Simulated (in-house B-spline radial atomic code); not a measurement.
# Og: excited configurations

Aim: the energies of several excited configurations of Og above a reference configuration, each from its own self-consistent run.

Method: Dirac-Hartree-Fock, average of configuration, Fermi nucleus, basis-set limit. Code: in-house B-spline radial atomic code version 1.

## 1. The atom as given

| Quantity | Value |
| --- | --- |
| element | oganesson (Z = 118) |
| charge | 0 |
| electrons | 118 |
| configuration | [Rn] 5f14 6d10 7s2 7p6 |
| Hamiltonian | Dirac-Coulomb |
| nucleus | Fermi, rms radius 6.135 fm |

Outer shells as boxes (Hund's rule):

[Rn] 5f14 6d10 7s2 7p6
```
[Rn] core
5f [↑↓][↑↓][↑↓][↑↓][↑↓][↑↓][↑↓]
6d [↑↓][↑↓][↑↓][↑↓][↑↓]
7s [↑↓]
7p [↑↓][↑↓][↑↓]
```

The run's settings:

```ini
Z = 118
electrons = 118.0
configuration = [Rn] 5f14 6d10 7s2 7p6
hamiltonian = dirac
method = hf
spin_polarised = False
nucleus = fermi
rms_radius = 6.1351936736526005
mass_number = 295
atomic_mass = 295.216178
speed_of_light = 137.035999084
```

The reference is known from an earlier run: -54806.428080 hartree in all. Up to eight levels, counted from the top:

```csv
orbital,occupation,energy (eV),<r> (bohr)
5f5/2,6,-177.18,0.6066
5f7/2,8,-167.10,0.6203
6p3/2,4,-114.73,1.060
6d3/2,4,-47.999,1.265
6d5/2,6,-40.624,1.341
7s1/2,2,-35.291,1.837
7p1/2,2,-20.121,2.073
7p3/2,4,-8.317,2.967
```

## 2. Configuration [Rn] 5f13 6d9 7s2 7p6 7d1 8s1

Changes to the settings of step 1:

```diff
@@ -2,3 +2,3 @@
 electrons = 118.0
-configuration = [Rn] 5f14 6d10 7s2 7p6
+configuration = [Rn] 5f13 6d9 7s2 7p6 7d1 8s1
 hamiltonian = dirac
```

Main fields of the result record, rounded:

```text
status: converged
iterations: 11
energy [hartree]: {"total": -54798.88493, "kinetic": 83635.2876247, "nuclear": -156662.339136, "coulomb": 18974.368617, "exact_exchange": -746.202035474}
breit [hartree]: {"gaunt": 109.8841, "retardation": -10.8605, "frequency_dependence": -3.194699}
qed [hartree]: {"uehling": -46.84844, "wichmann_kroll": 3.025855}
recoil [hartree]: 0.04426504
orbitals [hartree, bohr; first row names the columns]:
  - ["name", "occ", "eps", "<r>"]
  - ["1s1/2", 2.0, -8186.2885, 0.0088238]
  - ["2s1/2", 2.0, -1719.8722, 0.036121]
  - ["2p1/2", 2.0, -1682.7921, 0.027434]
  - ["2p3/2", 4.0, -1139.6455, 0.041969]
  - ["3s1/2", 2.0, -472.31662, 0.096759]
  - ["3p1/2", 2.0, -452.85082, 0.088795]
  - ["3p3/2", 4.0, -319.46244, 0.11464]
  - ["3d3/2", 4.0, -287.77376, 0.097522]
  - ["3d5/2", 6.0, -266.80154, 0.1043]
  - ["4s1/2", 2.0, -142.08329, 0.20794]
  - ["4p1/2", 2.0, -132.12829, 0.20278]
  - ["4p3/2", 4.0, -93.120449, 0.24846]
  - ["4d3/2", 4.0, -77.36054, 0.23943]
  - ["4d5/2", 6.0, -71.443109, 0.25115]
  - ["5s1/2", 2.0, -40.93014, 0.40941]
  - ["5p1/2", 2.0, -36.218993, 0.41349]
  - ["5p3/2", 4.0, -24.653265, 0.49858]
  - ["4f5/2", 6.0, -50.886834, 0.23027]
  - ["4f7/2", 8.0, -49.136748, 0.23569]
  - ["5d3/2", 4.0, -17.620236, 0.52121]
  - ["5d5/2", 6.0, -16.015997, 0.54495]
  - ["6s1/2", 2.0, -9.8156596, 0.80401]
  - ["6p1/2", 2.0, -7.8696935, 0.84093]
  - ["6p3/2", 4.0, -4.9016484, 1.0378]
  - ["5f5/2", 5.5714, -7.4537358, 0.60032]
  - ["5f7/2", 7.4286, -7.0780763, 0.6135]
  - ["6d3/2", 3.6, -2.3786754, 1.2149]
  - ["6d5/2", 5.4, -2.0820282, 1.2806]
  - ["7s1/2", 2.0, -1.7472323, 1.7316]
  - ["7p1/2", 2.0, -1.1218474, 1.9127]
  - ["7p3/2", 4.0, -0.57685449, 2.5402]
  - ["7d3/2", 0.4, -0.085018816, 5.8075]
  - ["7d5/2", 0.6, -0.086123423, 5.8499]
  - ["8s1/2", 1.0, -0.21017601, 4.6093]
sum_r [bohr^k]: {"-1": 1329.22, "1": 73.22331, "2": 145.6728}
energy_minus_base [hartree]: 7.5431496
```

It took 2.5 s on 1 thread, shared host.

energy_minus_base is the energy less that of the reference run.

## 3. Run with [Rn] 5f14 5g1 6d8 7s2 7p6 9g1

Changes to the settings of step 2:

```diff
@@ -2,3 +2,3 @@
 electrons = 118.0
-configuration = [Rn] 5f13 6d9 7s2 7p6 7d1 8s1
+configuration = [Rn] 5f14 5g1 6d8 7s2 7p6 9g1
 hamiltonian = dirac
```

From the record:

```text
status: converged
warnings: ["9g7/2 reaches the box edge", "9g9/2 reaches the box edge"]
iterations: 12
energy [hartree]: {"total": -54803.0701076, "kinetic": 83636.4195599, "nuclear": -156667.395409, "coulomb": 18975.2826161, "exact_exchange": -747.376874447}
breit [hartree]: {"gaunt": 109.8696, "retardation": -10.8582, "frequency_dependence": -3.194078}
qed [hartree]: {"uehling": -46.84626, "wichmann_kroll": 3.025719}
recoil [hartree]: 0.04426178
orbitals [hartree, bohr; first row names the columns]:
  - ["name", "occ", "eps", "<r>"]
  - ["1s1/2", 2.0, -8186.2303, 0.0088238]
  - ["2s1/2", 2.0, -1719.7851, 0.036121]
  - ["2p1/2", 2.0, -1682.7135, 0.027434]
  - ["2p3/2", 4.0, -1139.5515, 0.041968]
  - ["3s1/2", 2.0, -472.18781, 0.096759]
  - ["3p1/2", 2.0, -452.72615, 0.088794]
  - ["3p3/2", 4.0, -319.3344, 0.11464]
  - ["3d3/2", 4.0, -287.64952, 0.097522]
  - ["3d5/2", 6.0, -266.67514, 0.1043]
  - ["4s1/2", 2.0, -141.96791, 0.20796]
  - ["4p1/2", 2.0, -132.01259, 0.2028]
  - ["4p3/2", 4.0, -93.016287, 0.2485]
  - ["4d3/2", 4.0, -77.254034, 0.23949]
  - ["4d5/2", 6.0, -71.339079, 0.25122]
  - ["5s1/2", 2.0, -40.868341, 0.40985]
  - ["5p1/2", 2.0, -36.163371, 0.41403]
  - ["5p3/2", 4.0, -24.642723, 0.49973]
  - ["4f5/2", 6.0, -50.782688, 0.23011]
  - ["4f7/2", 8.0, -49.033497, 0.23552]
  - ["5d3/2", 4.0, -17.636594, 0.52298]
  - ["5d5/2", 6.0, -16.044216, 0.54703]
  - ["6s1/2", 2.0, -9.938179, 0.80842]
  - ["6p1/2", 2.0, -8.0006476, 0.84604]
  - ["6p3/2", 4.0, -5.0875141, 1.0466]
  - ["5f5/2", 6.0, -7.4816795, 0.60517]
  - ["5f7/2", 8.0, -7.1116042, 0.61882]
  - ["5g7/2", 0.44444, -0.067264317, 13.743]
  - ["5g9/2", 0.55556, -0.067271814, 13.739]
  - ["6d3/2", 3.2, -2.6261172, 1.2318]
  - ["6d5/2", 4.8, -2.343019, 1.2986]
  - ["7s1/2", 2.0, -2.0414403, 1.7489]
  - ["7p1/2", 2.0, -1.4243786, 1.9231]
  - ["7p3/2", 4.0, -0.8831837, 2.4855]
  - ["9g7/2", 0.44444, -0.0070335207, 99.207]
  - ["9g9/2", 0.55556, -0.0070339099, 99.2]
sum_r [bohr^k]: {"-1": 1329.263, "1": 175.2069, "2": 11270.58}
energy_minus_base [hartree]: 3.357972
```

It took 14 s on 1 thread, shared host.

## 4. Configuration [Xe] 4f14 5d10 5f14 6s2 6p5 6d10 7s1 7p6 8p1 9p1

Changes to the settings of step 3:

```diff
@@ -2,3 +2,3 @@
 electrons = 118.0
-configuration = [Rn] 5f14 5g1 6d8 7s2 7p6 9g1
+configuration = [Xe] 4f14 5d10 5f14 6s2 6p5 6d10 7s1 7p6 8p1 9p1
 hamiltonian = dirac
```

From the record:

```text
status: converged
iterations: 12
energy [hartree]: {"total": -54800.0339401, "kinetic": 83625.6922625, "nuclear": -156670.83411, "coulomb": 18991.9523386, "exact_exchange": -746.844431039}
breit [hartree]: {"gaunt": 109.8452, "retardation": -10.8555, "frequency_dependence": -3.192938}
qed [hartree]: {"uehling": -46.83927, "wichmann_kroll": 3.025262}
recoil [hartree]: 0.04428393
orbitals [hartree, bohr; first row names the columns]:
  - ["name", "occ", "eps", "<r>"]
  - ["1s1/2", 2.0, -8186.1496, 0.0088238]
  - ["2s1/2", 2.0, -1719.6547, 0.036121]
  - ["2p1/2", 2.0, -1682.5918, 0.027434]
  - ["2p3/2", 4.0, -1139.4176, 0.041968]
  - ["3s1/2", 2.0, -472.04522, 0.09676]
  - ["3p1/2", 2.0, -452.58419, 0.088795]
  - ["3p3/2", 4.0, -319.1934, 0.11464]
  - ["3d3/2", 4.0, -287.51073, 0.097522]
  - ["3d5/2", 6.0, -266.53634, 0.1043]
  - ["4s1/2", 2.0, -141.82562, 0.20797]
  - ["4p1/2", 2.0, -131.87204, 0.20281]
  - ["4p3/2", 4.0, -92.874917, 0.24851]
  - ["4d3/2", 4.0, -77.118838, 0.23947]
  - ["4d5/2", 6.0, -71.203909, 0.25121]
  - ["5s1/2", 2.0, -40.721857, 0.40991]
  - ["5p1/2", 2.0, -36.020972, 0.41428]
  - ["5p3/2", 4.0, -24.495629, 0.50014]
  - ["4f5/2", 6.0, -50.64598, 0.23011]
  - ["4f7/2", 8.0, -48.896997, 0.23552]
  - ["5d3/2", 4.0, -17.495321, 0.52197]
  - ["5d5/2", 6.0, -15.904403, 0.546]
  - ["5f5/2", 6.0, -7.33381, 0.60468]
  - ["5f7/2", 8.0, -6.9651249, 0.61826]
  - ["6s1/2", 2.0, -9.7103397, 0.8094]
  - ["6p1/2", 1.6667, -7.8424802, 0.8515]
  - ["6p3/2", 3.3333, -4.9491349, 1.0542]
  - ["6d3/2", 4.0, -2.4315589, 1.2336]
  - ["6d5/2", 6.0, -2.1382744, 1.302]
  - ["7s1/2", 1.0, -1.8930646, 1.7508]
  - ["7p1/2", 2.0, -1.2257268, 1.9341]
  - ["7p3/2", 4.0, -0.70526221, 2.528]
  - ["8p1/2", 0.33333, -0.19258024, 5.3324]
  - ["8p3/2", 0.66667, -0.14798083, 6.5457]
  - ["9p1/2", 0.33333, -0.056530321, 14.101]
  - ["9p3/2", 0.66667, -0.049695276, 16.331]
sum_r [bohr^k]: {"-1": 1329.292, "1": 84.04891, "2": 385.5594}
energy_minus_base [hartree]: 6.39413944
```

Wall time 5.4 s (1 thread, shared host).

## 5. [Rn] 5f14 6d9 6f1 7s2 7p5 9s1

Changes to the settings of step 4:

```diff
@@ -2,3 +2,3 @@
 electrons = 118.0
-configuration = [Xe] 4f14 5d10 5f14 6s2 6p5 6d10 7s1 7p6 8p1 9p1
+configuration = [Rn] 5f14 6d9 6f1 7s2 7p5 9s1
 hamiltonian = dirac
```

From the record:

```text
status: converged
iterations: 13
energy [hartree]: {"total": -54804.3869284, "kinetic": 83636.2623421, "nuclear": -156705.309005, "coulomb": 19012.4507864, "exact_exchange": -747.791051557}
breit [hartree]: {"gaunt": 109.8661, "retardation": -10.85789, "frequency_dependence": -3.193657}
qed [hartree]: {"uehling": -46.84519, "wichmann_kroll": 3.025641}
recoil [hartree]: 0.04426353
orbitals [hartree, bohr; first row names the columns]:
  - ["name", "occ", "eps", "<r>"]
  - ["1s1/2", 2.0, -8185.8998, 0.0088238]
  - ["2s1/2", 2.0, -1719.4439, 0.036121]
  - ["2p1/2", 2.0, -1682.3737, 0.027434]
  - ["2p3/2", 4.0, -1139.2096, 0.041968]
  - ["3s1/2", 2.0, -471.84803, 0.096759]
  - ["3p1/2", 2.0, -452.38578, 0.088795]
  - ["3p3/2", 4.0, -318.99533, 0.11464]
  - ["3d3/2", 4.0, -287.31045, 0.097522]
  - ["3d5/2", 6.0, -266.33625, 0.1043]
  - ["4s1/2", 2.0, -141.63161, 0.20796]
  - ["4p1/2", 2.0, -131.67645, 0.20281]
  - ["4p3/2", 4.0, -92.680579, 0.2485]
  - ["4d3/2", 4.0, -76.920145, 0.23949]
  - ["4d5/2", 6.0, -71.00522, 0.25122]
  - ["5s1/2", 2.0, -40.53685, 0.40988]
  - ["5p1/2", 2.0, -35.833044, 0.41406]
  - ["5p3/2", 4.0, -24.312933, 0.49978]
  - ["4f5/2", 6.0, -50.447746, 0.23011]
  - ["4f7/2", 8.0, -48.698625, 0.23552]
  - ["5d3/2", 4.0, -17.309916, 0.523]
  - ["5d5/2", 6.0, -15.717858, 0.54708]
  - ["6s1/2", 2.0, -9.6220245, 0.8103]
  - ["6p1/2", 2.0, -7.6968793, 0.84954]
  - ["6p3/2", 4.0, -4.8118937, 1.0544]
  - ["5f5/2", 6.0, -7.1564377, 0.60586]
  - ["5f7/2", 8.0, -6.7865061, 0.61956]
  - ["6d3/2", 3.6, -2.3490739, 1.2428]
  - ["6d5/2", 5.4, -2.0745609, 1.3134]
  - ["6f5/2", 0.42857, -0.042325543, 10.805]
  - ["6f7/2", 0.57143, -0.042695166, 10.631]
  - ["7s1/2", 2.0, -1.7974058, 1.7681]
  - ["7p1/2", 1.6667, -1.2122556, 1.9604]
  - ["7p3/2", 3.3333, -0.70982698, 2.5555]
  - ["9s1/2", 1.0, -0.082492588, 10.214]
sum_r [bohr^k]: {"-1": 1329.584, "1": 82.66157, "2": 329.2945}
energy_minus_base [hartree]: 2.04115122
```

It took 5.8 s on 1 thread, shared host.

## 6. [Rn] 5f13 6d10 7s2 7p5 8d1 9p1

Changes to the settings of step 5:

```diff
@@ -2,3 +2,3 @@
 electrons = 118.0
-configuration = [Rn] 5f14 6d9 6f1 7s2 7p5 9s1
+configuration = [Rn] 5f13 6d10 7s2 7p5 8d1 9p1
 hamiltonian = dirac
```

From the record:

```text
status: converged
iterations: 10
energy [hartree]: {"total": -54799.8683393, "kinetic": 83634.4142813, "nuclear": -156657.100829, "coulomb": 18969.4786092, "exact_exchange": -746.660400515}
breit [hartree]: {"gaunt": 109.8805, "retardation": -10.86022, "frequency_dependence": -3.194458}
qed [hartree]: {"uehling": -46.84669, "wichmann_kroll": 3.025739}
recoil [hartree]: 0.04426745
orbitals [hartree, bohr; first row names the columns]:
  - ["name", "occ", "eps", "<r>"]
  - ["1s1/2", 2.0, -8186.3199, 0.0088238]
  - ["2s1/2", 2.0, -1719.8924, 0.036121]
  - ["2p1/2", 2.0, -1682.8138, 0.027434]
  - ["2p3/2", 4.0, -1139.6652, 0.041969]
  - ["3s1/2", 2.0, -472.33824, 0.09676]
  - ["3p1/2", 2.0, -452.87206, 0.088796]
  - ["3p3/2", 4.0, -319.48512, 0.11464]
  - ["3d3/2", 4.0, -287.79631, 0.097522]
  - ["3d5/2", 6.0, -266.8243, 0.1043]
  - ["4s1/2", 2.0, -142.10852, 0.20794]
  - ["4p1/2", 2.0, -132.15388, 0.20278]
  - ["4p3/2", 4.0, -93.146656, 0.24846]
  - ["4d3/2", 4.0, -77.38841, 0.23942]
  - ["4d5/2", 6.0, -71.471046, 0.25115]
  - ["5s1/2", 2.0, -40.960275, 0.40944]
  - ["5p1/2", 2.0, -36.250559, 0.41352]
  - ["5p3/2", 4.0, -24.685591, 0.49862]
  - ["4f5/2", 6.0, -50.913659, 0.23028]
  - ["4f7/2", 8.0, -49.163667, 0.2357]
  - ["5d3/2", 4.0, -17.655527, 0.52081]
  - ["5d5/2", 6.0, -16.05167, 0.5445]
  - ["6s1/2", 2.0, -9.8613547, 0.8059]
  - ["6p1/2", 2.0, -7.9280753, 0.84427]
  - ["6p3/2", 4.0, -4.98772, 1.0449]
  - ["5f5/2", 5.5714, -7.4903224, 0.60097]
  - ["5f7/2", 7.4286, -7.114862, 0.61418]
  - ["6d3/2", 4.0, -2.4618018, 1.2255]
  - ["6d5/2", 6.0, -2.1735502, 1.2952]
  - ["7s1/2", 2.0, -1.8620234, 1.7503]
  - ["7p1/2", 1.6667, -1.2679998, 1.938]
  - ["7p3/2", 3.3333, -0.75206112, 2.5312]
  - ["8d3/2", 0.4, -0.063758077, 11.276]
  - ["8d5/2", 0.6, -0.061677341, 11.664]
  - ["9p1/2", 0.33333, -0.064008776, 12.15]
  - ["9p3/2", 0.66667, -0.052085663, 14.452]
sum_r [bohr^k]: {"-1": 1329.175, "1": 87.12079, "2": 437.1931}
energy_minus_base [hartree]: 6.55974028
```

It took 4.8 s on 1 thread, shared host.

Radial density 4πr²n(r) and radial functions P(r) = rR(r):

```csv
r (bohr),4πr²n,7p3/2,8d5/2,9p3/2
0.00189,170.1,0.0050,0.0000,0.0008
0.00324,218.6,0.0122,0.0001,0.0019
0.00554,228.6,0.0279,0.0003,0.0043
0.00947,195.5,0.0568,0.0011,0.0089
0.0162,197.7,0.0939,0.0039,0.0146
0.0277,241.8,0.0959,0.0116,0.0150
0.0474,202.9,-0.0135,0.0244,-0.0021
0.0810,249.0,-0.1394,0.0230,-0.0217
0.138,176.7,0.0588,-0.0193,0.0092
0.237,171.0,0.1202,-0.0248,0.0186
0.405,85.54,-0.2634,0.0514,-0.0410
0.692,49.37,0.2726,-0.0242,0.0432
1.18,20.14,0.0773,-0.0774,0.0059
2.02,5.942,-0.7180,0.0921,-0.1028
3.46,0.8753,-0.4516,0.1999,0.0654
5.92,0.03789,-0.0551,-0.0236,0.1898
10.1,0.1728,-0.0005,-0.3370,-0.1857
17.3,0.08879,-0.0002,-0.1767,-0.2650
29.6,0.001022,0.0000,-0.0126,-0.0353
50.6,4.039e-08,0.0000,0.0000,-0.0002
```

On the record's full grid the radial density has clear maxima near r = 0.0042, 0.028, 0.081, 0.18, 13 bohr.

## 7. All configurations in order

| net move | configuration | energy above the reference (eV) | largest <r> (bohr) |
| --- | --- | --- | --- |
| 6d, 7p → 6f, 9s | [Rn] 5f14 6d9 6f1 7s2 7p5 9s1 | 55.543 | 10.8 |
| 2×6d → 5g, 9g | [Rn] 5f14 5g1 6d8 7s2 7p6 9g1 | 91.375 | 99.2 |
| 6p, 7s → 8p, 9p | [Xe] 4f14 5d10 5f14 6s2 6p5 6d10 7s1 7p6 8p1 9p1 | 173.99 | 16.3 |
| 5f, 7p → 8d, 9p | [Rn] 5f13 6d10 7s2 7p5 8d1 9p1 | 178.50 | 14.5 |
| 5f, 6d → 7d, 8s | [Rn] 5f13 6d9 7s2 7p6 7d1 8s1 | 205.26 | 5.85 |

The energies run from 55.543 eV (6d, 7p → 6f, 9s) to 205.26 eV (5f, 6d → 7d, 8s). Koopmans' estimate of the ionisation threshold is 8.317 eV; 5 configurations exceed it by over 2 % and could autoionise. Two partly filled shells share a symmetry and can mix in the average, which may lower the energy, for: 2×6d → 5g, 9g; 6p, 7s → 8p, 9p; 5f, 7p → 8d, 9p; 5f, 6d → 7d, 8s. These are averages over configurations, without correlation, not spectroscopic levels.
